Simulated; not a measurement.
# Sc2GaN3: one candidate of a structure search, part 3 of 3

Aim: relax a trial structure of Sc2GaN3 and see where it ends.

DFT PBE, scalar-relativistic, plane waves, PAW.

## 5. Relaxation on the finer mesh

The end of the coarse run is made exact in the group found at a tolerance of 0.06 Å and reduced to its primitive cell.

File input.yaml:

```yaml
crystal:
  lattice:
    - [-1.577743986, 1.577743986, 6.6364665452]
    - [1.577743986, -1.577743986, 6.6364665452]
    - [1.577743986, 1.577743986, -6.6364665452]
  atoms:
    - { symbol: Sc, position: [0.6630337722, 0.6630337722, 0.0] }
    - { symbol: Sc, position: [0.3369662278, 0.3369662278, 0.0] }
    - { symbol: Ga, position: [0.0, 0.0, 0.0] }
    - { symbol: "N", position: [0.8358893284, 0.8358893284, 0.0] }
    - { symbol: "N", position: [0.5, 0.5, 0.0] }
    - { symbol: "N", position: [0.1641106716, 0.1641106716, 0.0] }
basis:
  ecutwfc: 420
kpoints:
  mp_grid: { grid: [16, 16, 16] }
hamiltonian:
  xc: pbe
scf:
  occupations: { method: gaussian, width: 0.02 }
output:
  forces: true
  stress: true
  eigenvalues: true
relax:
  adjacent_minimum: "off"
  f_tol: 0.01
  max_steps: 80
  cell: { stress_tol: 0.05 }
```

On the command line:

```sh
$ dft run input.yaml --threads 1 --pin off --max-ram 2560MiB --backend cpu --events-out ev --progress --plain --runs-dir out
```

Output:

```text
Warning: RAYON_NUM_THREADS=1 ignored (pool sized by the plan → 1); use --threads N
basis.fft_grid_basis auto: the FFT boxes are laid along the combinations [[1, 0, 1], [0, 1, 1], [0, 0, 1]] of the cell's own vectors, 3.155, 3.155 and 7.002 Å long. The dense box has 24×24×48 points. Along the cell's own vectors, as sized, it would have 48×48×48, 4.00 times as many. Of the 16 symmetry operations that the crystal satisfies within crystal.symmetry.tolerance (time reversal apart; of a slab, those that keep its plane) the dense box along the cell's own vectors carries 16, and the one as laid loses 12 of those. basis.fft_grid_basis: typed keeps the cell's own vectors: state it where this run's energies or levels are differenced outside the engine with another run's, or held beside a run that keeps those vectors.
Engine: dft, x86_64-unknown-linux-gnu
Pseudopotentials: kind: paw
Pseudopotential: Sc, paw, valence charge 11, recommended cutoff 420 eV (normal), Sc.paw
Pseudopotential: Ga, paw, valence charge 13, recommended cutoff 420 eV (normal), Ga.paw
Pseudopotential: N, paw, valence charge 5, recommended cutoff 420 eV (normal), N.paw
Functional definition: PBE
  parameter kappa = 0.804
  parameter beta = 0.06672455060314922
  exchange = pbe_x(kappa = kappa, mu = beta*pi^2/3)
  correlation = pbe_c(beta = beta)
Crystal: 6 atoms, lattice volume = 66.080 Å³
Basis set: ecut = 420 eV, 1299 PW (Γ), FFT grids on a1+a3, a2+a3, a3, exchange–correlation on 48×48×96 points (8 copies of the dense FFT grid, shifted against one another)
Bands: 31, of which v1, the nominal top of the filled ones, is band 25 counted from 1 (24 counted from 0)
Symmetry: 16 space group operations
Space group: I4/mmm (ITA 139), of the structure as read, at distance tolerance 4.0e-5 Å
k-points: 349 of 4096
Non-local potential: Sc, projectors of the file, l = 0: 3, l = 1: 2, l = 2: 3, l = 3: 1
Non-local potential: Ga, projectors of the file, l = 0: 2, l = 1: 2, l = 2: 3, l = 3: 1
Non-local potential: N, projectors of the file, l = 0: 2, l = 1: 2, l = 2: 1
PAW form: soft (Blöchl's): semilocal exchange-correlation on the pseudo side does not see the compensation charge
PAW one-centre angular grid: Sc, 590 points (default); XC on 64 Gauss nodes
PAW one-centre angular grid: Ga, 590 points (default); XC on 64 Gauss nodes
PAW one-centre angular grid: N, 110 points (default); XC on 64 Gauss nodes
Initial density: superposition of atomic densities (neutral atoms: chi_scale 0, normalization atom), corrected by the library's trained network
Initial wavefunctions: pseudopotential atomic-orbital guess
Functional: x = pbe(κ = 0.804, μ = 0.2195149727645171), c = pbe(β = 0.06672455060314922)
SCF iter   1: F=—  HF=-9213.925549 eV  |F-HF|=—  |Δ(HF+E_count)|=         —  Δρ=3.53e-3  dr2=7.58e-3  ethr=1.77e-3  ⟨swp⟩=5.1  Hψ=43413  notcnv=0
preconditioner: auto → Resta (q_TF=auto, 2.604 Å⁻¹)  ε∞=4.4  [insulator: Δε(μ)=0.515 eV  Ē_g=16.685 eV  σ=0.020 eV  W_gap=1.00  n_scr=20 (ndim 8)  ℏωp=31.0 eV  f_vac=0.000  D(μ)=0.00/eV (n_scr^D=0)  ε∞_Penn≈4.4]
SCF iter   2: F=—  HF=-9213.923692 eV  |F-HF|=—  |Δ(HF+E_count)|=   1.86e-3  Δρ=1.59e-3  dr2=1.10e-3  ethr=1.52e-5  ⟨swp⟩=2.1  Hψ=17789  notcnv=0  defer=526
SCF iter   3: F=—  HF=-9213.923608 eV  |F-HF|=—  |Δ(HF+E_count)|=   8.42e-5  Δρ=7.87e-4  dr2=2.80e-4  ethr=2.21e-6  ⟨swp⟩=2.0  Hψ=12769  notcnv=0  defer=526
SCF iter   4: F=—  HF=-9213.923598 eV  |F-HF|=—  |Δ(HF+E_count)|=   9.85e-6  Δρ=1.47e-4  dr2=2.17e-5  ethr=5.60e-7  ⟨swp⟩=2.0  Hψ=13485  notcnv=0  defer=526
SCF iter   5: F=—  HF=-9213.923702 eV  |F-HF|=—  |Δ(HF+E_count)|=   1.04e-4  Δρ=8.73e-5  dr2=4.02e-6  ethr=4.35e-8  ⟨swp⟩=2.0  Hψ=16153  notcnv=0  defer=526
SCF iter   6: F=—  HF=-9213.923702 eV  |F-HF|=—  |Δ(HF+E_count)|=   2.15e-7  Δρ=2.06e-5  dr2=2.18e-7  ethr=8.04e-9  ⟨swp⟩=2.0  Hψ=13790  notcnv=0  defer=526
SCF iter   7: F=-9213.923702 eV  HF=-9213.923702 eV  |F-HF|=2.05e-8  |Δ(HF+E_count)|=   2.42e-8  Δρ=6.49e-6  dr2=2.34e-8  ethr=2.00e-10  ⟨swp⟩=7.6  Hψ=39043  notcnv=0
SCF 1 converged in 7 iterations: F = -9213.923702 eV  dr2 = 2.34e-8
relax step   1: F+E_penalty+E_count = -9213.92370189 eV  Δ(F+E_penalty+E_count) = +0.000e0 eV  max|allowed force component| = 1.026e-2 eV/Å  Δτ_max = 0.0000 Å  P = +0.003 GPa  Ω = 66.080 Å³  (7 SCF iters, dr2 threshold 1.00e-7 eV, accepted)
Initial density: handed on by an earlier stage of this run
Initial wavefunctions: those handed on with the density
iter 1 solved again at ethr=1.57e-8 eV; its pass at ethr=3.10e-3 eV (dr2=7.86e-6 eV) is discarded
SCF iter   1: F=—  HF=-9213.923603 eV  |F-HF|=—  |Δ(HF+E_count)|=         —  Δρ=9.17e-5  dr2=7.68e-6  ethr=1.57e-8  ⟨swp⟩=1.2  Hψ=48140  notcnv=0
preconditioner: auto → Resta (q_TF=auto, 2.604 Å⁻¹)  ε∞=4.4  [insulator: Δε(μ)=0.482 eV  Ē_g=16.683 eV  σ=0.020 eV  W_gap=1.00  n_scr=20 (ndim 8)  ℏωp=31.0 eV  f_vac=0.000  D(μ)=0.00/eV (n_scr^D=0)  ε∞_Penn≈4.4]
SCF iter   2: F=—  HF=-9213.923707 eV  |F-HF|=—  |Δ(HF+E_count)|=   1.05e-4  Δρ=3.71e-5  dr2=6.04e-7  ethr=1.54e-8  ⟨swp⟩=2.0  Hψ=17854  notcnv=0
SCF iter   3: F=—  HF=-9213.923707 eV  |F-HF|=—  |Δ(HF+E_count)|=   6.37e-8  Δρ=1.73e-5  dr2=1.25e-7  ethr=1.21e-9  ⟨swp⟩=2.0  Hψ=14326  notcnv=0
SCF iter   4: F=—  HF=-9213.923707 eV  |F-HF|=—  |Δ(HF+E_count)|=   1.85e-8  Δρ=6.64e-6  dr2=2.05e-8  ethr=2.50e-10  ⟨swp⟩=2.1  Hψ=13410  notcnv=0
SCF iter   5: F=-9213.923707 eV  HF=-9213.923707 eV  |F-HF|=1.01e-9  |Δ(HF+E_count)|=   3.41e-9  Δρ=1.77e-6  dr2=1.79e-9  ethr=1.32e-11  ⟨swp⟩=4.0  Hψ=33648  notcnv=0
SCF 2 converged in 5 iterations: F = -9213.923707 eV  dr2 = 1.79e-9
relax step   2: F+E_penalty+E_count = -9213.92370727 eV  Δ(F+E_penalty+E_count) = -5.382e-6 eV  max|allowed force component| = 3.167e-3 eV/Å  Δτ_max = 0.0005 Å  P = -0.004 GPa  Ω = 66.080 Å³  energy of the carried Pulay correction = -2.116e-7 eV  (5 SCF iters, dr2 threshold 6.58e-9 eV, accepted)
Initial wavefunctions: pseudopotential atomic-orbital guess (no wavefunctions were taken with the density)
iter 1 solved again at ethr=1.16e-8 eV; its pass at ethr=3.10e-3 eV (dr2=5.81e-6 eV) is discarded
SCF iter   1: F=—  HF=-9213.923600 eV  |F-HF|=—  |Δ(HF+E_count)|=         —  Δρ=6.81e-6  dr2=8.91e-9  ethr=1.16e-8  ⟨swp⟩=3.2  Hψ=71052  notcnv=0
preconditioner: auto → Resta (q_TF=auto, 2.604 Å⁻¹)  ε∞=4.4  [insulator: Δε(μ)=0.481 eV  Ē_g=16.683 eV  σ=0.020 eV  W_gap=1.00  n_scr=20 (ndim 8)  ℏωp=31.0 eV  f_vac=0.000  D(μ)=0.00/eV (n_scr^D=0)  ε∞_Penn≈4.4]
SCF iter   2: F=—  HF=-9213.923706 eV  |F-HF|=—  |Δ(HF+E_count)|=   1.05e-4  Δρ=3.28e-6  dr2=4.12e-9  ethr=1.78e-11  ⟨swp⟩=3.0  Hψ=26766  notcnv=0
SCF iter   3: F=—  HF=-9213.923706 eV  |F-HF|=—  |Δ(HF+E_count)|=  4.42e-10  Δρ=1.88e-6  dr2=7.79e-10  ethr=8.24e-12  ⟨swp⟩=2.0  Hψ=13209  notcnv=0
SCF iter   4: F=—  HF=-9213.923706 eV  |F-HF|=—  |Δ(HF+E_count)|=  6.22e-10  Δρ=1.11e-6  dr2=2.91e-10  ethr=1.56e-12  ⟨swp⟩=1.2  Hψ=10894  notcnv=0
SCF iter   5: F=-9213.923706 eV  HF=-9213.923706 eV  |F-HF|=1.09e-11  |Δ(HF+E_count)|=  3.15e-10  Δρ=1.41e-7  dr2=1.39e-11  ethr=1.00e-12  ⟨swp⟩=2.5  Hψ=38421  notcnv=0
SCF 3 converged in 5 iterations: F = -9213.923706 eV  dr2 = 1.39e-11
relax step   3: F+E_penalty+E_count = -9213.92370575 eV  Δ(F+E_penalty+E_count) = +1.526e-6 eV  max|allowed force component| = 3.162e-3 eV/Å  Δτ_max = 0.0000 Å  P = -0.004 GPa  Ω = 66.080 Å³  stress off target by 7.87e-3 GPa  SCF on the basis re-selected at this cell (its energy is not comparable with the rows above)  (5 SCF iters)
basis re-selected at this cell: Δ(F+E_penalty+E_count) = +1.526e-6 eV, ΔP = +0.000 GPa vs the last step (what re-selecting the basis moved, of the pressure what is left beyond the Pulay correction that the steps carried, after the strain that the cell walked since its last selection, with what the two solves' SCF thresholds leave and, on support functions, any second-order correction that the steps lacked; it is no measure of the basis error at this ecutwfc). This SCF's stress stands 7.87e-3 GPa from its target on what of the cell is left free (relax.cell.stress_tol is 5.00e-2 GPa) and its largest allowed force component is 3.16e-3 eV/Å (relax.f_tol is 1.00e-2 eV/Å): within both
SCF converged after 5 iterations
Free energy (F): -9213.923706 eV
Harris-Foulkes:  -9213.923706 eV  (|F-HF|=1.09e-11)
Internal energy: -9213.923706 eV  (E = F + TS)
E sigma→0 (E₀):  -9213.923706 eV
Fermi energy:    12.618160 eV
--- Per-component energies (eV) ---
  E_band       = -168.244017
  E_kinetic    = 1035.167796
  E_local      = -3393.288126  (includes V_loc(G=0)·N_el)
  E_nonlocal   = 726.465816
  E_hartree    = 1362.013498
  E_xc         = -461.675504
  E_vxc        = -550.877753  (∫ρ·V_xc dr)
  E_paw        = -4286.545377  (= ΣΔE_a)
  E_vpaw       = -709.738908  (= ΣTr[D̂ρ^β])
  E_aug_tail   = 0.000184  (compensation charges beyond the density's cutoff)
  E_ewald      = -4196.061993
  E_smearing   = -0.000000  (= −TS)
  E_closure    = 0.000000  (closes the sum)
  Σ components = -9213.923706   (vs F -9213.923706, Δ=0.00e0)
--- Forces (eV/Å), atoms counted from 1 ---
  atom   1  Sc    -0.00000000    -0.00000000    -0.00249304
  atom   2  Sc     0.00000000    -0.00000000     0.00249304
  atom   3  Ga    -0.00000000     0.00000000    -0.00000000
  atom   4  N     -0.00000000    -0.00000000    -0.00316207
  atom   5  N      0.00000000     0.00000000     0.00000000
  atom   6  N      0.00000000    -0.00000000     0.00316207
  max |Σ_I F_I| component: 1.17e-17 eV/Å
--- Stress (GPa, compression-positive) ---
       -0.007873      -0.000000       0.000000
       -0.000000      -0.007873       0.000000
        0.000000       0.000000       0.004862
  P = ⅓ Tr σ = -0.0036 GPa (-0.036 kbar)
--- Band table (eV; the first three rows and the last of 349) ---
  k-point 0: bands = ["-35.8175", "-35.7604", "-14.6877", "-14.3969", "-14.3465", "-14.3465", "-14.2558", "-14.2558", "-2.7970", "-2.4070", "-2.0445", "-1.8892", "-1.8813", "-1.8813", "-0.9724", "-0.0435", "7.8888", "8.1364", "10.2192", "10.2192", "11.6376", "11.6376", "12.2247", "12.3773", "12.3773", "12.9129", "13.9256", "13.9757", "15.6828", "15.6828", "16.4280"]
  k-point 1: bands = ["-35.8137", "-35.7588", "-14.6825", "-14.4222", "-14.3590", "-14.3348", "-14.2744", "-14.2660", "-2.7213", "-2.3715", "-2.0373", "-1.8981", "-1.8854", "-1.8835", "-0.9033", "-0.0162", "7.8414", "7.9208", "10.0355", "10.4177", "11.2807", "11.2883", "11.8038", "12.1224", "12.1974", "13.4096", "14.2886", "14.2902", "15.5744", "15.8488", "16.7065"]
  k-point 2: bands = ["-35.8030", "-35.7542", "-14.6690", "-14.4683", "-14.3945", "-14.3249", "-14.3236", "-14.2949", "-2.5419", "-2.2680", "-2.0161", "-1.8993", "-1.8956", "-1.8899", "-0.7263", "0.0615", "7.2827", "8.0096", "9.5740", "10.5164", "10.5708", "10.7526", "10.9531", "11.8809", "11.8894", "14.3274", "15.0242", "15.0747", "15.2888", "16.2760", "16.9439"]
  k-point 348: bands = ["-35.8170", "-35.7609", "-14.6569", "-14.4307", "-14.3473", "-14.3473", "-14.2550", "-14.2550", "-2.7200", "-2.1361", "-2.0445", "-1.8892", "-1.8814", "-1.8814", "-1.4946", "0.0263", "8.1202", "9.3896", "9.9481", "10.2740", "10.2740", "11.7084", "11.7084", "12.0916", "12.0916", "12.8586", "14.0177", "14.6497", "16.3771", "16.3771", "16.4323"]
--- Relaxed structure (2 steps of the walk, 2 accepted, 1 SCFs on fresh bases) ---
  F+E_penalty+E_count = -9213.92370575 eV   max|allowed force component| = 3.162e-3 eV/Å   (the final SCF, on the basis selected at the relaxed cell)
  cell:  # Å, volume = 66.0801 Å³
    - [-1.5777272847092298, 1.5777272847092298, 6.636614602831666]
    - [1.5777272847092298, -1.5777272847092298, 6.636614602831666]
    - [1.5777272847092298, 1.5777272847092298, -6.636614602831666]
  atoms:
    - { symbol: Sc, position: [0.6630747710497782, 0.6630747710497782, -3.024522291923054e-36] }
    - { symbol: Sc, position: [0.33692522895022187, 0.33692522895022187, -1.9021226293649423e-36] }
    - { symbol: Ga, position: [-1.3614199728891379e-21, -1.3614199728891454e-21, 3.7153039708056114e-36] }
    - { symbol: N, position: [0.8359197908872434, 0.8359197908872434, -9.860993342137368e-36] }
    - { symbol: N, position: [0.49999999999999994, 0.49999999999999994, -5.324305197521046e-36] }
    - { symbol: N, position: [0.16408020911275642, 0.16408020911275642, -3.171769333635598e-36] }
```

Run time: 1.7 min. Hardware: 1 thread of Intel Xeon Platinum 8259CL at 2.50GHz (Skylake/Cascade Lake), shared host; peak memory 0.85 GiB.

Step by step:

| step | E - E(step 1) (eV/cell) | largest force component (eV/Å) | pressure (GPa) | volume (Å³) |
| --- | --- | --- | --- | --- |
| 1 | 0.0000 | 0.0103 | 0.00 | 66.08 |
| 2 | 0.0000 | 0.0032 | 0.00 | 66.08 |
| 3 | 0.0000 | 0.0032 | 0.00 | 66.08 |

Step 1 is the start. Step 3 repeats the geometry before it on a plane-wave basis chosen anew for that cell, so its energy need not be comparable with the rows above.

Lengths and angles in the start's conventional setting:

|  | before | after | change |
| --- | --- | --- | --- |
| a (Å) | 3.155 | 3.155 | 0.0 % |
| b (Å) | 3.155 | 3.155 | 0.0 % |
| c (Å) | 13.273 | 13.273 | 0.0 % |
| volume (Å³/atom) | 11.01 | 11.01 | 0.0 % |
| shortest distance (Å) | 2.164 | 2.165 | 0.0 % |
| space group (0.01 Å) | I4/mmm | I4/mmm | same |

Forces and stress were held to the start's 16 operations: a distortion of lower symmetry was not tested.

## 6. Results

The summary covers parts 1 to 3. Changes of volume or cell count from the first structure of part 1.

```
                                                              quantity                                                                       value
                                symmetry at the end (tolerance 0.02 Å)                                                space group I4/mmm (No. 139)
                                                     conventional cell  a = 3.155 Å, b = 3.155 Å, c = 13.273 Å, α = 90.00°, β = 90.00°, γ = 90.00°
                                                                volume                                                               11.01 Å³/atom
energy over the elements (uncorrected; H, N, O, F and Cl as molecules)                                                               -1.21 eV/atom
                                                       gap on the mesh                                                                     0.48 eV
```

The space group I4/mmm (No. 139) is kept, and the volume per atom shrinks by 23.4 % from the first guess. A negative formation energy is needed for stability but isn't enough; other structures and compounds were not set against it here. No finished test with a distortion of lower symmetry is shown, so the end may be a saddle point. Other magnetic orders were not searched.
